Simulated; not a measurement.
This was printed by a script on the DFT code, driven from Python, for a geometry optimisation of C4H6Se, SMILES C=C(C)C=[Se]. What did the script look like? Settings: PBE, def2-SVP basis, multiplicity 1.

Contents of `c4h6se.xyz`:
```text
11

C    -0.56850   -1.11700    0.66130
C     0.03050   -0.09840    0.04480
C    -0.60530    1.26050    0.02800
C     1.27960   -0.33290   -0.68610
Se    2.03370   -1.92020   -0.72730
H    -1.50800   -0.97610    1.18150
H    -0.12940   -2.10750    0.65480
H    -1.39380    1.29130   -0.75290
H     0.15000    2.04430   -0.19290
H    -1.06070    1.49080    1.01510
H     1.77180    0.46520   -1.22640
```

`python c4h6se_opt.py` gives:
```text
[INFO] step   1  E = -69567.416469 eV  max force 1.1622 eV/A
[INFO] step   2  E = -69567.613373 eV  max force 0.4325 eV/A
[INFO] step   3  E = -69567.628140 eV  max force 0.1722 eV/A
[INFO] step   4  E = -69567.638625 eV  max force 0.2480 eV/A
[INFO] step   5  E = -69567.646794 eV  max force 0.1690 eV/A
[INFO] step   6  E = -69567.661454 eV  max force 0.1421 eV/A
[INFO] step   7  E = -69567.662295 eV  max force 0.3194 eV/A
[INFO] step   8  E = -69567.666315 eV  max force 0.1323 eV/A
[INFO] step   9  E = -69567.666407 eV  max force 0.1933 eV/A
[INFO] step  10  E = -69567.667766 eV  max force 0.0170 eV/A
[INFO] step  11  E = -69567.667794 eV  max force 0.0064 eV/A
[INFO] step  12  E = -69567.667799 eV  max force 0.0028 eV/A
[INFO] E = -69567.667831 eV = -2556.5646381 Ha
converged: True  doubts: none
[INFO] bond        before    after (A)
C0-C1        1.3328   1.3607
C0-H5        1.0831   1.1008
C0-H6        1.0835   1.1025
C1-C2        1.5004   1.5128
C1-C3        1.4661   1.4673
C2-H7        1.1102   1.1106
C2-H8        1.1107   1.1106
C2-H9        1.1112   1.1066
C3-Se4       1.7578   1.7861
C3-H10       1.0822   1.1091
dipole moment 2.499 D
Mulliken: [('C', -0.007), ('C', -0.112), ('C', 0.016), ('C', -0.086), ('Se', -0.078), ('H', 0.036), ('H', 0.051), ('H', 0.05), ('H', 0.05), ('H', 0.03), ('H', 0.05)]
```

One script that gives this output:

The script, `c4h6se_opt.py`:
```python
from dataclasses import dataclass
import logging
import sys

import dft
import numpy as np

logging.basicConfig(stream=sys.stdout, format="[%(levelname)s] %(message)s")
log = logging.getLogger("calc")
log.setLevel(logging.INFO)


@dataclass
class Options:
    basis_set: str = "def2-SVP"
    xc: str = "PBE"


settings = Options()


def main() -> None:
    mol = dft.Crystal.molecule_from_extxyz("c4h6se.xyz")

    setup = mol.calculation()
    setup = setup.basis(gaussian=settings.basis_set)
    setup = setup.functional(settings.xc)
    setup = setup.accuracy("medium")
    symbols = [site.symbol for site in mol.cartesian_sites]
    start = np.array([site.position_ang for site in mol.cartesian_sites], dtype=float)
    def progress(event):
        if event["event"] == "relax_step":
            row = event["data"]
            log.info(f"step {row['step']:3d}  E = {row['lagrangian_ev']:.6f} eV  max force {row['allowed_force_max_ev_ang']:.4f} eV/A")


    report = setup.relax(force_tolerance=0.005).session().plan().execute(on_event=progress).report
    end = np.array(report["positions_ang"])

    log.info(f"E = {report['free_energy_ev']:.6f} eV = {report['free_energy_ev'] / 27.211386246:.7f} Ha")
    print("converged:", report["converged"], " doubts:", report["published_state_doubts"] or "none")

    log.info("bond        before    after (A)")
    for i, j in [(0, 1), (0, 5), (0, 6), (1, 2), (1, 3), (2, 7), (2, 8), (2, 9), (3, 4), (3, 10)]:
        d0, d1 = (np.linalg.norm(xyz[i] - xyz[j]) for xyz in (start, end))
        print(f"{symbols[i]}{i}-{symbols[j]}{j}".ljust(10), f"{d0:8.4f} {d1:8.4f}")

    charges = report["charge_distribution"]
    print("dipole moment", round(4.803205 * float(np.linalg.norm(charges["dipole_moment_e_ang"])), 3), "D")
    print("Mulliken:", [(s, round(q, 3)) for s, q in zip(symbols, charges["mulliken_charges_e"])])
    with open("c4h6se_opt.xyz", "w") as handle:
        handle.write(f"{len(symbols)}\nrelaxed C4H6Se\n")
        handle.writelines(f"{s:2s} {x:11.6f} {y:11.6f} {z:11.6f}\n" for s, (x, y, z) in zip(symbols, end))


if __name__ == "__main__":
    main()
```

Notes:
- The settings weren't tested for convergence.
- The end point is the stationary point reached from this start; no frequency run checks that it is a minimum, and the basis set is modest.
- Finished in 50 s on 1 thread of Arm Neoverse V2, on a shared host, peak memory 0.23 GiB.

(Lines on the test bed's own set-up are left out of the output.)
